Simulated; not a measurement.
# CdHOF: one candidate structure, part 3 of 3

Aim: relax CdHOF from this start, LaCuSO type (P4/nmm, No. 129), and see where it ends.

DFT PBE, scalar-relativistic, plane waves, PAW. The steps go on from the part before.

## 5. The relaxation (candidate A)

File input.yaml:

```yaml
crystal:
  lattice:
    - [4.7604195633, 0.0, 0.0]
    - [0.0, 4.7604195633, 0.0]
    - [0.0, 0.0, 4.3942667796]
  atoms:
    - { symbol: Cd, position: [0.5, 0.5, 0.5] }
    - { symbol: Cd, position: [0.0, 0.0, 0.5] }
    - { symbol: H, position: [0.5, 0.0, 0.7914771463] }
    - { symbol: H, position: [0.0, 0.5, 0.2085228537] }
    - { symbol: O, position: [0.5, 0.0, 0.5684204007] }
    - { symbol: O, position: [0.0, 0.5, 0.4315795993] }
    - { symbol: F, position: [0.5, 0.5, 0.0] }
    - { symbol: F, position: [0.0, 0.0, 0.0] }
basis:
  ecutwfc: 420
kpoints:
  mp_grid: { grid: [6, 6, 6] }
hamiltonian:
  xc: pbe
scf:
  occupations: { method: gaussian, width: 0.02 }
output:
  forces: true
  stress: true
  eigenvalues: true
relax:
  adjacent_minimum: "off"
  f_tol: 0.01
  max_steps: 80
  cell: { stress_tol: 0.05 }
```

Launch:

```
$ dft run input.yaml --threads 1 --pin off --max-ram 2560MiB --backend cpu --events-out ev --progress --plain --runs-dir out
```

Log:

```text
Warning: RAYON_NUM_THREADS=1 ignored (pool sized by the plan → 1); use --threads N
Engine: dft, x86_64-unknown-linux-gnu
Pseudopotentials: kind: paw
Pseudopotential: Cd, paw, valence charge 20, recommended cutoff 420 eV (normal), Cd.paw
Pseudopotential: H, paw, valence charge 1, recommended cutoff 420 eV (normal), H.paw
Pseudopotential: O, paw, valence charge 6, recommended cutoff 420 eV (normal), O.paw
Pseudopotential: F, paw, valence charge 7, recommended cutoff 420 eV (normal), F.paw
Functional definition: PBE
  parameter kappa = 0.804
  parameter beta = 0.06672455060314922
  exchange = pbe_x(kappa = kappa, mu = beta*pi^2/3)
  correlation = pbe_c(beta = beta)
Crystal: 8 atoms, lattice volume = 99.581 Å³
Basis set: ecut = 420 eV, 1943 PW (Γ), exchange–correlation on 64×64×60 points (8 copies of the dense FFT grid, shifted against one another)
Bands: 42, of which v1, the nominal top of the filled ones, is band 34 counted from 1 (33 counted from 0)
Symmetry: 16 space group operations
Space group: P4/nmm (ITA 129), of the structure as read, at distance tolerance 4.6e-5 Å
k-points: 40 of 216
Non-local potential: Cd, projectors of the file, l = 0: 3, l = 1: 2, l = 2: 2, l = 3: 1
Non-local potential: H, projectors of the file, l = 0: 2, l = 1: 1
Non-local potential: O, projectors of the file, l = 0: 2, l = 1: 2, l = 2: 1
Non-local potential: F, projectors of the file, l = 0: 2, l = 1: 2, l = 2: 1
PAW form: soft (Blöchl's): semilocal exchange-correlation on the pseudo side does not see the compensation charge
PAW one-centre angular grid: Cd, 590 points (default); XC on 64 Gauss nodes
PAW one-centre angular grid: H, 110 points (default); XC on 64 Gauss nodes
PAW one-centre angular grid: O, 110 points (default); XC on 64 Gauss nodes
PAW one-centre angular grid: F, 110 points (default); XC on 64 Gauss nodes
Initial density: superposition of atomic densities (neutral atoms: chi_scale 0, normalization atom), corrected by the library's trained network
Initial wavefunctions: pseudopotential atomic-orbital guess
Functional: x = pbe(κ = 0.804, μ = 0.2195149727645171), c = pbe(β = 0.06672455060314922)
SCF iter   1: F=—  HF=-19293.232799 eV  |F-HF|=—  |Δ(HF+E_count)|=         —  Δρ=1.58e-3  dr2=1.54e-3  ethr=1.77e-3  ⟨swp⟩=6.1  Hψ=6344  notcnv=0
preconditioner: auto → Resta (q_TF=auto, 2.560 Å⁻¹)  ε∞=4.3  [insulator: Δε(μ)=1.752 eV  Ē_g=14.819 eV  σ=0.020 eV  W_gap=1.00  n_scr=26 (ndim 8)  ℏωp=26.8 eV  f_vac=0.174  D(μ)=0.00/eV (n_scr^D=0)  ε∞_Penn≈4.3]
SCF iter   2: F=—  HF=-19293.234256 eV  |F-HF|=—  |Δ(HF+E_count)|=   1.46e-3  Δρ=8.10e-4  dr2=3.26e-4  ethr=2.26e-6  ⟨swp⟩=2.4  Hψ=3230  notcnv=0  defer=95
SCF iter   3: F=—  HF=-19293.234419 eV  |F-HF|=—  |Δ(HF+E_count)|=   1.63e-4  Δρ=3.45e-4  dr2=9.98e-5  ethr=4.79e-7  ⟨swp⟩=2.0  Hψ=2534  notcnv=0  defer=95
SCF iter   4: F=—  HF=-19293.233928 eV  |F-HF|=—  |Δ(HF+E_count)|=   4.91e-4  Δρ=7.58e-5  dr2=4.87e-6  ethr=1.47e-7  ⟨swp⟩=2.1  Hψ=2563  notcnv=0  defer=95
SCF iter   5: F=—  HF=-19293.233933 eV  |F-HF|=—  |Δ(HF+E_count)|=   4.39e-6  Δρ=3.40e-5  dr2=8.93e-7  ethr=7.17e-9  ⟨swp⟩=2.0  Hψ=2387  notcnv=0  defer=95
SCF iter   6: F=—  HF=-19293.233934 eV  |F-HF|=—  |Δ(HF+E_count)|=   1.06e-6  Δρ=2.23e-5  dr2=3.19e-7  ethr=1.31e-9  ⟨swp⟩=2.0  Hψ=2593  notcnv=0  defer=95
SCF iter   7: F=-19293.233934 eV  HF=-19293.233934 eV  |F-HF|=1.95e-8  |Δ(HF+E_count)|=   9.90e-9  Δρ=5.16e-6  dr2=2.41e-8  ethr=1.47e-10  ⟨swp⟩=7.0  Hψ=7273  notcnv=0
SCF 1 converged in 7 iterations: F = -19293.233934 eV  dr2 = 2.41e-8
relax step   1: F+E_penalty+E_count = -19293.23393369 eV  Δ(F+E_penalty+E_count) = +0.000e0 eV  max|allowed force component| = 1.602e-2 eV/Å  Δτ_max = 0.0000 Å  P = +0.090 GPa  Ω = 99.581 Å³  (7 SCF iters, dr2 threshold 1.00e-7 eV, accepted)
Crystal: 8 atoms, lattice volume = 99.668 Å³
Initial density: handed on by an earlier stage of this run
Initial wavefunctions: those handed on with the density
iter 1 solved again at ethr=8.76e-8 eV; its pass at ethr=3.10e-3 eV (dr2=5.96e-5 eV) is discarded
SCF iter   1: F=—  HF=-19293.234210 eV  |F-HF|=—  |Δ(HF+E_count)|=         —  Δρ=3.04e-4  dr2=5.21e-5  ethr=8.76e-8  ⟨swp⟩=2.0  Hψ=6930  notcnv=0
preconditioner: auto → Resta (q_TF=auto, 2.560 Å⁻¹)  ε∞=4.3  [insulator: Δε(μ)=1.745 eV  Ē_g=14.811 eV  σ=0.020 eV  W_gap=1.00  n_scr=26 (ndim 8)  ℏωp=26.8 eV  f_vac=0.177  D(μ)=0.00/eV (n_scr^D=0)  ε∞_Penn≈4.3]
SCF iter   2: F=—  HF=-19293.233666 eV  |F-HF|=—  |Δ(HF+E_count)|=   5.44e-4  Δρ=1.65e-4  dr2=1.25e-5  ethr=7.65e-8  ⟨swp⟩=2.0  Hψ=2720  notcnv=0
SCF iter   3: F=—  HF=-19293.233664 eV  |F-HF|=—  |Δ(HF+E_count)|=   1.54e-6  Δρ=6.71e-5  dr2=4.34e-6  ethr=1.84e-8  ⟨swp⟩=2.0  Hψ=2089  notcnv=0
SCF iter   4: F=—  HF=-19293.233663 eV  |F-HF|=—  |Δ(HF+E_count)|=   7.37e-7  Δρ=1.46e-5  dr2=3.82e-7  ethr=6.38e-9  ⟨swp⟩=2.0  Hψ=2143  notcnv=0
SCF iter   5: F=-19293.233663 eV  HF=-19293.233663 eV  |F-HF|=4.58e-9  |Δ(HF+E_count)|=   5.93e-8  Δρ=7.58e-6  dr2=6.32e-8  ethr=2.11e-10  ⟨swp⟩=5.0  Hψ=6233  notcnv=0
SCF 2 converged in 5 iterations: F = -19293.233663 eV  dr2 = 6.32e-8
relax step   2: F+E_penalty+E_count = -19293.23366343 eV  Δ(F+E_penalty+E_count) = +2.703e-4 eV  max|allowed force component| = 6.652e-3 eV/Å  Δτ_max = 0.0016 Å  P = +0.006 GPa  Ω = 99.668 Å³  energy of the carried Pulay correction = -3.193e-4 eV  (5 SCF iters, dr2 threshold 1.44e-7 eV, accepted)
Crystal: 8 atoms, lattice volume = 99.661 Å³
iter 1 solved again at ethr=7.01e-9 eV; its pass at ethr=3.10e-3 eV (dr2=4.76e-6 eV) is discarded
SCF iter   1: F=—  HF=-19293.234227 eV  |F-HF|=—  |Δ(HF+E_count)|=         —  Δρ=1.31e-4  dr2=4.76e-6  ethr=7.01e-9  ⟨swp⟩=2.0  Hψ=7050  notcnv=0
preconditioner: auto → Resta (q_TF=auto, 2.560 Å⁻¹)  ε∞=4.3  [insulator: Δε(μ)=1.744 eV  Ē_g=14.811 eV  σ=0.020 eV  W_gap=1.00  n_scr=26 (ndim 8)  ℏωp=26.8 eV  f_vac=0.177  D(μ)=0.00/eV (n_scr^D=0)  ε∞_Penn≈4.3]
SCF iter   2: F=—  HF=-19293.233694 eV  |F-HF|=—  |Δ(HF+E_count)|=   5.33e-4  Δρ=6.94e-5  dr2=1.23e-6  ethr=6.99e-9  ⟨swp⟩=2.0  Hψ=2798  notcnv=0
SCF iter   3: F=—  HF=-19293.233694 eV  |F-HF|=—  |Δ(HF+E_count)|=   1.13e-7  Δρ=2.63e-5  dr2=4.31e-7  ethr=1.81e-9  ⟨swp⟩=2.0  Hψ=2717  notcnv=0
SCF iter   4: F=—  HF=-19293.233694 eV  |F-HF|=—  |Δ(HF+E_count)|=   5.56e-8  Δρ=3.82e-6  dr2=1.40e-8  ethr=6.34e-10  ⟨swp⟩=2.0  Hψ=2140  notcnv=0
SCF iter   5: F=-19293.233694 eV  HF=-19293.233694 eV  |F-HF|=1.52e-9  |Δ(HF+E_count)|=   4.58e-9  Δρ=1.93e-6  dr2=3.27e-9  ethr=1.10e-11  ⟨swp⟩=4.0  Hψ=5209  notcnv=0
SCF 3 converged in 5 iterations: F = -19293.233694 eV  dr2 = 3.27e-9
relax step   3: F+E_penalty+E_count = -19293.23369404 eV  Δ(F+E_penalty+E_count) = -3.062e-5 eV  max|allowed force component| = 3.018e-4 eV/Å  Δτ_max = 0.0007 Å  P = -0.006 GPa  Ω = 99.661 Å³  energy of the carried Pulay correction = -2.953e-4 eV  (5 SCF iters, dr2 threshold 7.48e-9 eV, accepted)
Initial wavefunctions: pseudopotential atomic-orbital guess (no wavefunctions were taken with the density)
iter 1 solved again at ethr=9.81e-8 eV; its pass at ethr=3.10e-3 eV (dr2=6.67e-5 eV) is discarded
SCF iter   1: F=—  HF=-19293.234505 eV  |F-HF|=—  |Δ(HF+E_count)|=         —  Δρ=2.42e-5  dr2=2.10e-7  ethr=9.81e-8  ⟨swp⟩=3.5  Hψ=10703  notcnv=0
SCF iter   2: F=—  HF=-19293.233989 eV  |F-HF|=—  |Δ(HF+E_count)|=   5.17e-4  Δρ=1.77e-5  dr2=1.63e-7  ethr=3.09e-10  ⟨swp⟩=3.0  Hψ=3714  notcnv=0
SCF iter   3: F=—  HF=-19293.233989 eV  |F-HF|=—  |Δ(HF+E_count)|=   1.38e-8  Δρ=9.02e-6  dr2=3.02e-8  ethr=2.39e-10  ⟨swp⟩=2.0  Hψ=1904  notcnv=0
SCF iter   4: F=—  HF=-19293.233989 eV  |F-HF|=—  |Δ(HF+E_count)|=   1.20e-8  Δρ=3.79e-6  dr2=4.65e-9  ethr=4.45e-11  ⟨swp⟩=2.0  Hψ=1911  notcnv=0
SCF iter   5: F=—  HF=-19293.233989 eV  |F-HF|=—  |Δ(HF+E_count)|=   4.42e-9  Δρ=5.14e-7  dr2=1.95e-10  ethr=6.84e-12  ⟨swp⟩=2.0  Hψ=2441  notcnv=0
SCF iter   6: F=-19293.233989 eV  HF=-19293.233989 eV  |F-HF|=2.55e-11  |Δ(HF+E_count)|=  3.64e-12  Δρ=3.56e-7  dr2=7.16e-11  ethr=1.00e-12  ⟨swp⟩=4.6  Hψ=5363  notcnv=0
SCF 4 converged in 6 iterations: F = -19293.233989 eV  dr2 = 7.16e-11
relax step   4: F+E_penalty+E_count = -19293.23398871 eV  Δ(F+E_penalty+E_count) = -2.947e-4 eV  max|allowed force component| = 4.252e-4 eV/Å  Δτ_max = 0.0000 Å  P = -0.001 GPa  Ω = 99.661 Å³  stress off target by 4.50e-2 GPa  SCF on the basis re-selected at this cell (its energy is not comparable with the rows above)  (6 SCF iters)
basis re-selected at this cell: Δ(F+E_penalty+E_count) = -2.947e-4 eV, ΔP = +0.005 GPa vs the last step (what re-selecting the basis moved, of the pressure what is left beyond the Pulay correction that the steps carried, after the strain that the cell walked since its last selection, with what the two solves' SCF thresholds leave and, on support functions, any second-order correction that the steps lacked; it is no measure of the basis error at this ecutwfc). This SCF's stress stands 4.50e-2 GPa from its target on what of the cell is left free (relax.cell.stress_tol is 5.00e-2 GPa) and its largest allowed force component is 4.25e-4 eV/Å (relax.f_tol is 1.00e-2 eV/Å): within both
SCF converged after 6 iterations
Free energy (F): -19293.233989 eV
Harris-Foulkes:  -19293.233989 eV  (|F-HF|=2.55e-11)
Internal energy: -19293.233989 eV  (E = F + TS)
E sigma→0 (E₀):  -19293.233989 eV
Fermi energy:    5.765310 eV
--- Per-component energies (eV) ---
  E_band       = -1117.285766
  E_kinetic    = 1798.107777
  E_local      = -9503.818723  (includes V_loc(G=0)·N_el)
  E_nonlocal   = 319.256356
  E_hartree    = 4208.971965
  E_xc         = -675.297860
  E_vxc        = -854.754436  (∫ρ·V_xc dr)
  E_paw        = -8890.376383  (= ΣΔE_a)
  E_vpaw       = -1294.027105  (= ΣTr[D̂ρ^β])
  E_aug_tail   = 0.006515  (compensation charges beyond the density's cutoff)
  E_ewald      = -6550.083636
  E_smearing   = -0.000000  (= −TS)
  E_closure    = 0.000000  (closes the sum)
  Σ components = -19293.233989   (vs F -19293.233989, Δ=0.00e0)
--- Forces (eV/Å), atoms counted from 1 ---
  atom   1  Cd     0.00000000     0.00000000    -0.00000000
  atom   2  Cd     0.00000000     0.00000000    -0.00000000
  atom   3  H      0.00000000     0.00000000    -0.00038154
  atom   4  H      0.00000000     0.00000000     0.00038154
  atom   5  O      0.00000000     0.00000000     0.00042520
  atom   6  O      0.00000000     0.00000000    -0.00042520
  atom   7  F      0.00000000     0.00000000    -0.00000000
  atom   8  F      0.00000000     0.00000000     0.00000000
  max |Σ_I F_I| component: 2.78e-17 eV/Å
--- Stress (GPa, compression-positive) ---
        0.020919       0.000000       0.000000
        0.000000       0.020919       0.000000
        0.000000       0.000000      -0.045043
  P = ⅓ Tr σ = -0.0011 GPa (-0.011 kbar)
--- Band table (eV; the first three rows and the last of 40) ---
  k-point 0: bands = ["-94.7254", "-94.7249", "-55.8523", "-55.8523", "-55.8459", "-55.8459", "-55.7818", "-55.7809", "-15.6438", "-15.5200", "-12.9962", "-12.8594", "-1.2035", "-1.1445", "-0.9293", "-0.8590", "-0.8590", "-0.6518", "-0.6518", "-0.6081", "-0.3944", "-0.2707", "0.7523", "0.8540", "1.7669", "1.7669", "2.1039", "2.1880", "3.0689", "3.0689", "3.5561", "3.5561", "3.9399", "3.9399", "6.6372", "9.9459", "13.0062", "13.0571", "14.9367", "14.9367", "15.9033", "17.9048"]
  k-point 1: bands = ["-94.7254", "-94.7249", "-55.8523", "-55.8523", "-55.8459", "-55.8459", "-55.7819", "-55.7810", "-15.6184", "-15.4977", "-13.0023", "-12.8529", "-1.2452", "-1.2024", "-1.0747", "-0.9128", "-0.9128", "-0.7128", "-0.6854", "-0.6854", "-0.6076", "-0.3943", "0.3593", "0.9820", "1.8859", "1.8859", "2.4377", "2.4800", "3.1417", "3.1417", "3.5231", "3.5231", "3.9211", "3.9211", "7.1574", "10.3333", "12.8193", "13.4861", "14.9056", "14.9056", "15.8700", "18.0619"]
  k-point 2: bands = ["-94.7254", "-94.7249", "-55.8523", "-55.8523", "-55.8459", "-55.8459", "-55.7820", "-55.7811", "-15.5668", "-15.4526", "-13.0143", "-12.8408", "-1.6497", "-1.3594", "-1.2004", "-1.1585", "-1.0111", "-1.0111", "-0.7500", "-0.7500", "-0.6073", "-0.3940", "0.0543", "0.9571", "2.1386", "2.1386", "2.7543", "2.9810", "3.2370", "3.2370", "3.5093", "3.5093", "3.8564", "3.8564", "8.3906", "11.2717", "12.1921", "14.4029", "14.8364", "14.8364", "16.0961", "17.4303"]
  k-point 39: bands = ["-94.7252", "-94.7252", "-55.8529", "-55.8529", "-55.8453", "-55.8453", "-55.7816", "-55.7816", "-15.4769", "-15.4769", "-12.8435", "-12.8435", "-1.7776", "-1.7776", "-1.3590", "-1.3590", "-1.3465", "-1.3465", "-1.1743", "-1.1743", "-0.7152", "-0.7152", "0.4818", "0.4818", "0.9902", "0.9902", "3.3575", "3.3575", "3.8371", "3.8371", "4.7029", "4.7029", "4.8933", "4.8933", "11.6832", "11.6832", "12.5461", "12.5461", "13.2443", "13.2443", "14.8284", "14.8284"]
--- Relaxed structure (3 steps of the walk, 3 accepted, 1 SCFs on fresh bases) ---
  F+E_penalty+E_count = -19293.23398871 eV   max|allowed force component| = 4.252e-4 eV/Å   (the final SCF, on the basis selected at the relaxed cell)
  cell:  # Å, volume = 99.6613 Å³
    - [4.760444973531621, -6.181256673527618e-36, 0.0]
    - [-6.181256673527618e-36, 4.760444973531621, 0.0]
    - [0.0, 0.0, 4.397760186449162]
  atoms:
    - { symbol: Cd, position: [0.5, 0.5, 0.5] }
    - { symbol: Cd, position: [1.2346541467527871e-39, 2.1606447568173773e-39, 0.5] }
    - { symbol: H, position: [0.5, -1.0185896710710491e-38, 0.7912704851895438] }
    - { symbol: H, position: [1.1111887320775172e-38, 0.5, 0.20872951481045635] }
    - { symbol: O, position: [0.5, 4.6299530503229884e-39, 0.5683067391143561] }
    - { symbol: O, position: [1.2346541467528804e-39, 0.5, 0.4316932608856439] }
    - { symbol: F, position: [0.5, 0.5, 1.6435591314074835e-35] }
    - { symbol: F, position: [1.2346541467527871e-39, 7.099261343828526e-39, 1.6435591314074835e-35] }
```

Run time: 25 s. Hardware: 1 thread of Intel Xeon Platinum 8488C (Sapphire Rapids), shared host; peak memory 0.5 GiB.

Relaxation path:

| step | energy from step 1 (eV/cell) | largest force component (eV/Å) | pressure (GPa) | volume (Å³) |
| --- | --- | --- | --- | --- |
| 1 | 0.0000 | 0.0160 | 0.09 | 99.58 |
| 2 | 0.0003 | 0.0067 | 0.01 | 99.67 |
| 3 | 0.0002 | 0.0003 | -0.01 | 99.66 |
| 4 | -0.0001 | 0.0004 | 0.00 | 99.66 |

Step 1 is the start. Step 4 repeats the geometry before it on a plane-wave basis chosen anew for that cell, so its energy need not be comparable with the rows above.

|  | before | after | change |
| --- | --- | --- | --- |
| a (Å) | 4.760 | 4.760 | 0.0 % |
| b (Å) | 4.760 | 4.760 | 0.0 % |
| c (Å) | 4.394 | 4.398 | +0.1 % |
| volume (Å³/atom) | 12.45 | 12.46 | +0.1 % |
| shortest distance (Å) | 0.980 | 0.981 | 0.0 % |
| space group (0.01 Å) | P4/nmm | P4/nmm | same |

Forces and stress were held to the start's 16 operations: a distortion of lower symmetry was not tested.

## 6. Ranking

The summary covers parts 1 to 3.

Formation energies count from the elements, computed with the same settings in runs not shown here.

Rows marked E are candidates relaxed earlier by the same steps.

| candidate | start | space group at the end | atoms | volume (Å³/atom) | energy above the lowest (meV/atom) | gap on the mesh (eV) | formation energy (eV/atom) |
| --- | --- | --- | --- | --- | --- | --- | --- |
| A | LaCuSO type (P4/nmm, No. 129) | P4/nmm | 8 | 12.46 | 0.0 | 1.74 | -1.433 |
| E1 | CaGaSiH type (P3m1, No. 156) | P3m1 | 4 | 15.21 | 331.5 | 0.56 | -1.101 |

A (P4/nmm) is lowest, 331 meV/atom under E1. Other structures, not tried here, may lie lower. With -1.43 eV/atom the lowest lies under the elements, which doesn't yet make it stable against other compounds of them.

These are semilocal Kohn-Sham gaps, which aren't the measured quantity. Such gaps usually fall short of the measured ones. 
